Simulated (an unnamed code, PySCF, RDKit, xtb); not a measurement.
# Which structure has the formula CH6AlCuN+?, part 3 of 3

Task: start from the formula CH6AlCuN+ (charge +1), draw up candidate structures, narrow them down in stages, and characterise the one that lies lowest at 298.15 K.

xtb, the unnamed code and PySCF; isolated molecules.

## (19) One electron fewer at the same geometry (PBE0/def2-TZVPD)

Contents of input.yaml:

```yaml
crystal:
  periodic: [false, false, false]
  atoms:
    - {symbol: C, position_ang: [-0.441188, -3.041309, 0.197516]}
    - {symbol: Al, position_ang: [-0.579706, -1.154559, -0.148332]}
    - {symbol: Cu, position_ang: [-0.743604, 1.076059, -0.557582]}
    - {symbol: "N", position_ang: [-0.886771, 3.019811, -0.914627]}
    - {symbol: H, position_ang: [0.575065, -3.322540, 0.526896]}
    - {symbol: H, position_ang: [-0.669130, -3.638722, -0.703365]}
    - {symbol: H, position_ang: [-1.141457, -3.363931, 0.988632]}
    - {symbol: H, position_ang: [-1.572131, 3.489341, -0.313327]}
    - {symbol: H, position_ang: [-1.171856, 3.231502, -1.876777]}
    - {symbol: H, position_ang: [-0.003573, 3.520935, -0.771108]}
basis:
  gaussian: {orbitals: def2-TZVPD}
total_charge: 2
magnetization: {spin_polarized: true, initial_magnetization: 1}
hamiltonian: {xc: pbe0}
```

Started as:

```console
$ dft run input.yaml --threads 2 --pin off --max-ram 4350MiB --events-out events.jsonl --progress --plain --runs-dir runs
```

The program printed, shortened:

```text
Warning: RAYON_NUM_THREADS=2 ignored (pool sized by the plan → 2); use --threads N
Functional definition: PBE0
  name "PBE0"
[...]
1501 factors; their error is unknown
[...]
mean field -53833.20266280 eV, -1978.3337084026 hartree, gradient 4.2e-5 eV, S^2 0.760437; 6 other end points of the search recorded, 0 dependent functions left out
reference -53833.20270995 eV, -1978.3337101354 hartree; 30, 29 occupied and 189, 190 virtual orbitals, 1501 factors
Total energy: -53833.20270995 eV, -1978.3337101354 hartree
```

Wall time 21 s (2 threads of Intel Xeon Platinum 8259CL at 2.50GHz (Skylake/Cascade Lake), shared host); peak memory 0.81 GiB.

Difference from the parent: 13.33 eV.

## (20) One electron more at the same geometry (PBE0/def2-TZVPD)

Contents of input.yaml:

```yaml
crystal:
  periodic: [false, false, false]
  atoms:
    - symbol: C
      position_ang: [-0.441188, -3.041309, 0.197516]
    - symbol: Al
      position_ang: [-0.579706, -1.154559, -0.148332]
    - symbol: Cu
      position_ang: [-0.743604, 1.076059, -0.557582]
    - symbol: N
      position_ang: [-0.886771, 3.019811, -0.914627]
    - symbol: H
      position_ang: [0.575065, -3.322540, 0.526896]
    - symbol: H
      position_ang: [-0.669130, -3.638722, -0.703365]
    - symbol: H
      position_ang: [-1.141457, -3.363931, 0.988632]
    - symbol: H
      position_ang: [-1.572131, 3.489341, -0.313327]
    - symbol: H
      position_ang: [-1.171856, 3.231502, -1.876777]
    - symbol: H
      position_ang: [-0.003573, 3.520935, -0.771108]
basis:
  gaussian: {orbitals: def2-TZVPD}
magnetization: {spin_polarized: true, initial_magnetization: 1}
hamiltonian: {xc: {name: PBE0}}
scf: {lower_state_search: off}
```

Started as:

```console
$ dft run input.yaml --threads 2 --pin off --max-ram 4350MiB --events-out events.jsonl --progress --plain --runs-dir runs
```

The program printed, shortened:

```text
Warning: RAYON_NUM_THREADS=2 ignored (pool sized by the plan → 2); use --threads N
[... 2 set-up lines as earlier in the session ...]
[...]
1501 factors; their error is unknown
[...]
mean field -53850.92668310 eV, -1978.9850541350 hartree, gradient 1.9e-6 eV, S^2 0.756845; 0 other end points of the search recorded, 0 dependent functions left out
reference -53850.92673705 eV, -1978.9850561173 hartree; 31, 30 occupied and 188, 189 virtual orbitals, 1501 factors
Total energy: -53850.92673705 eV, -1978.9850561173 hartree
Checks for a lower state left out: stability, starts, cluster_reference, orbital_swaps, neighbouring_geometries, increment
```

Run time: 38 s. Hardware: 2 threads of Intel Xeon Platinum 8259CL at 2.50GHz (Skylake/Cascade Lake), shared host; peak memory 1.1 GiB.

Parent less the species with the added electron: 4.40 eV.

## (21) The triplet at the same geometry (PBE0/def2-TZVPD)

Contents of input.yaml:

```yaml
basis:
  gaussian:
    orbitals: def2-TZVPD
crystal:
  periodic: [false, false, false]
  atoms:
    - {symbol: C, position_ang: [-0.441188, -3.041309, 0.197516]}
    - {symbol: Al, position_ang: [-0.579706, -1.154559, -0.148332]}
    - {symbol: Cu, position_ang: [-0.743604, 1.076059, -0.557582]}
    - {symbol: N, position_ang: [-0.886771, 3.019811, -0.914627]}
    - {symbol: H, position_ang: [0.575065, -3.322540, 0.526896]}
    - {symbol: H, position_ang: [-0.669130, -3.638722, -0.703365]}
    - {symbol: H, position_ang: [-1.141457, -3.363931, 0.988632]}
    - {symbol: H, position_ang: [-1.572131, 3.489341, -0.313327]}
    - {symbol: H, position_ang: [-1.171856, 3.231502, -1.876777]}
    - {symbol: H, position_ang: [-0.003573, 3.520935, -0.771108]}
hamiltonian:
  xc: pbe0
magnetization:
  spin_polarized: true
  initial_magnetization: 2
total_charge: 1
```

Started as:

```console
$ dft run input.yaml --threads 2 --pin off --max-ram 4350MiB --events-out events.jsonl --progress --plain --runs-dir runs
```

The program printed, shortened:

```text
Warning: RAYON_NUM_THREADS=2 ignored (pool sized by the plan → 2); use --threads N
[... 2 set-up lines as earlier in the session ...]
[...]
1501 factors; their error is unknown
[...]
mean field -53843.34175587 eV, -1978.7063132003 hartree, gradient 2.2e-6 eV, S^2 2.008403; 7 other end points of the search recorded, 0 dependent functions left out
reference -53843.34180261 eV, -1978.7063149182 hartree; 31, 29 occupied and 188, 190 virtual orbitals, 1501 factors
Total energy: -53843.34180261 eV, -1978.7063149182 hartree
```

Run time: 4.6 min. Hardware: 2 threads of Intel Xeon Platinum 8259CL at 2.50GHz (Skylake/Cascade Lake), shared host; peak memory 1.2 GiB.

It lies 3.19 eV above the singlet.

## (22) Outcome

This closing draws on all 3 parts.

| quantity | value |
| --- | --- |
| lowest structure found | [CH3][Al][Cu][NH3] ‡, singlet, C3v |
| next finalist | [CH3][Al]([NH3+])[Cu], singlet, 5.2 kcal/mol higher in G |
| share at equilibrium, among the finalists | 100.0 % |
| funnel | 58 starts, 37 minima at GFN2-xTB, 19 screening runs, 2 rescued, 6 relaxed, 3 ranked |
| harmonic wavenumbers, lowest and highest (r2SCAN-D4/def2-SVP) | 14 and 3549 cm⁻¹ |
| rotational constants, same geometry | 2.867, 0.03984 cm⁻¹ |
| HOMO energy (PBE0/def2-TZVPD) | -11.31 eV |
| LUMO energy (PBE0/def2-TZVPD) | -5.97 eV |
| HOMO–LUMO gap (PBE0/def2-TZVPD) | 5.34 eV |
| lowest excitation (TD-PBE0/def2-SVPD) | 4.11 eV (f = 0.060) |
| lowest triplet excitation, same level, Tamm-Dancoff | 3.17 eV |
| vertical ionisation energy | 13.33 eV |
| vertical recombination energy (electron added) | 4.40 eV |
| vertical triplet less singlet | +3.19 eV |

The search ends on `[CH3][Al][Cu][NH3]` ‡. Among the finalists first place is clear (5.2 kcal/mol); structures outside the list aren't covered. r2SCAN-D4/def2-SVP, relaxed, HF/def2-SVP and MP2/def2-SVP already put its bonding pattern lowest among the structures in one piece. A large T1 diagnostic among the finalists warns that one reference determinant may not suffice. It concerns: the winner. 7 minima inside the window were never screened. Lowest found is not proven lowest: the search is finite, and each finalist counts with one conformer. Patterns outside the rules of the enumeration were met only by chance.

‡ marks the bonded skeleton alone, with all bonds drawn single: no Lewis structure was assigned that passes a check against the bond lengths.
